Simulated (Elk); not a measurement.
Write the native input for Elk 11.2.3 (patched build) that does the following.

| Quantity | Value |
| --- | --- |
| Task | band structure |
| Functional | PBEsol |
| Potentials or basis | APW+lo converged |
| rgkmax | 10 |
| k mesh | 6 × 6 × 9 |
| Occupations | fermi-dirac, width 0.05 eV |
| Spin | no spin polarisation |
| Band path | G-X-M-G-Z-R-A-Z |
| tasks | [0, 21] |
| Muffin-tin radii | Ru 2.09, Li 1.44 bohr |
| gmaxvr | 20 |
| lmaxapw | 10 |
| lmaxo | 10 |
| nrmtscf | 1.5 |
| nxlo | 2 |
| lorbcnd | yes |
| nempty | 8 |
| epspot | 1e-06 |
| epsengy | 1e-05 |
| maxscl | 120 |
| tforce | yes |

Crystal: LiRu.

```
Li Ru
1.0
     3.45131    0.00000    0.00000
     0.00000    3.45131    0.00000
     0.00000    0.00000    2.36359
Li Ru
1 1
Direct
  0.50000 0.50000 0.00000
  0.00000 0.00000 0.00000
```

The cell was built by a generator and needn't be a form met in nature.

The input as run:

elk.in

```
tasks
  0
  21

xctype
  22

rgkmax
  10.0

gmaxvr
  20.0

lmaxapw
  10

lmaxo
  10

nrmtscf
  1.5

nxlo
  2

lorbcnd
  .true.

nempty
  8

epspot
  1e-06

epsengy
  1e-05

maxscl
  120

stype
  3

swidth
  0.001837466

tforce
  .true.

plot1d
  8 80
  0.0 0.0 0.0
  0.0 0.5 0.0
  0.5 0.5 0.0
  0.0 0.0 0.0
  0.0 0.0 0.5
  0.0 0.5 0.5
  0.5 0.5 0.5
  0.0 0.0 0.5

sppath
  './'

avec
  6.52203067118 0.00000000000 0.00000000000
  0.00000000000 6.52203067118 0.00000000000
  0.00000000000 0.00000000000 4.46653777090

atoms
  2
  'Li.in'
  1
  0.5000000000 0.5000000000 0.0000000000   0.000 0.000 0.000
  'Ru.in'
  1
  0.0000000000 0.0000000000 0.0000000000   0.000 0.000 0.000

ngridk
  6 6 9
```

Li.in

```
 'Li'                                       : spsymb
 'lithium'                                  : spname
  -3.00000                                  : spzn
   12652.66898                              : spmass
  0.115470E-05    1.4400    55.0825    300    : rminsp, rmt, rmaxsp, nrmt
   2                                        : nstsp
   1   0   1   2.00000  F                   : nsp, lsp, ksp, occsp, spcore
   2   0   1   1.00000  F
   1                                        : apword
    0.1500   0  F                           : apwe0, apwdm, apwve
   0                                        : nlx
   3                                        : nlorb
   0   2                                    : lorbl, lorbord
    0.1500   0  F                           : lorbe0, lorbdm, lorbve
    0.1500   1  F
   1   2                                    : lorbl, lorbord
    0.1500   0  F                           : lorbe0, lorbdm, lorbve
    0.1500   1  F
   0   2                                    : lorbl, lorbord
    0.1500   0  F                           : lorbe0, lorbdm, lorbve
   -1.8784   0  T
```

Ru.in

```
 'Ru'                                       : spsymb
 'ruthenium'                                : spname
  -44.0000                                  : spzn
   184239.3393                              : spmass
  0.301511E-06    2.0900    45.0592    600    : rminsp, rmt, rmaxsp, nrmt
  15                                        : nstsp
   1   0   1   2.00000  T                   : nsp, lsp, ksp, occsp, spcore
   2   0   1   2.00000  T
   2   1   1   2.00000  T
   2   1   2   4.00000  T
   3   0   1   2.00000  T
   3   1   1   2.00000  T
   3   1   2   4.00000  T
   3   2   2   4.00000  T
   3   2   3   6.00000  T
   4   0   1   2.00000  F
   4   1   1   2.00000  F
   4   1   2   4.00000  F
   4   2   2   4.00000  F
   4   2   3   3.00000  F
   5   0   1   1.00000  F
   1                                        : apword
    0.1500   0  F                           : apwe0, apwdm, apwve
   0                                        : nlx
   6                                        : nlorb
   0   2                                    : lorbl, lorbord
    0.1500   0  F                           : lorbe0, lorbdm, lorbve
    0.1500   1  F
   1   2                                    : lorbl, lorbord
    0.1500   0  F                           : lorbe0, lorbdm, lorbve
    0.1500   1  F
   2   2                                    : lorbl, lorbord
    0.1500   0  F                           : lorbe0, lorbdm, lorbve
    0.1500   1  F
   0   2                                    : lorbl, lorbord
    0.1500   0  F                           : lorbe0, lorbdm, lorbve
   -2.8048   0  T
   1   2                                    : lorbl, lorbord
    0.1500   0  F                           : lorbe0, lorbdm, lorbve
   -1.6670   0  T
   2   2                                    : lorbl, lorbord
    0.1500   0  F                           : lorbe0, lorbdm, lorbve
   -0.1922   0  T
```

Potentials or basis: APW+lo converged.

The run is started by

```console
$ OMP_NUM_THREADS=2 elk
```

It gave:

```
Band gap along the path              : none (metal or under the smearing width)
Density of states at the Fermi level : 1.41 states/eV per cell
```

Wall time 2.3 min on 2 threads of Arm Neoverse V2, on a shared host, peak memory 0.24 GiB.
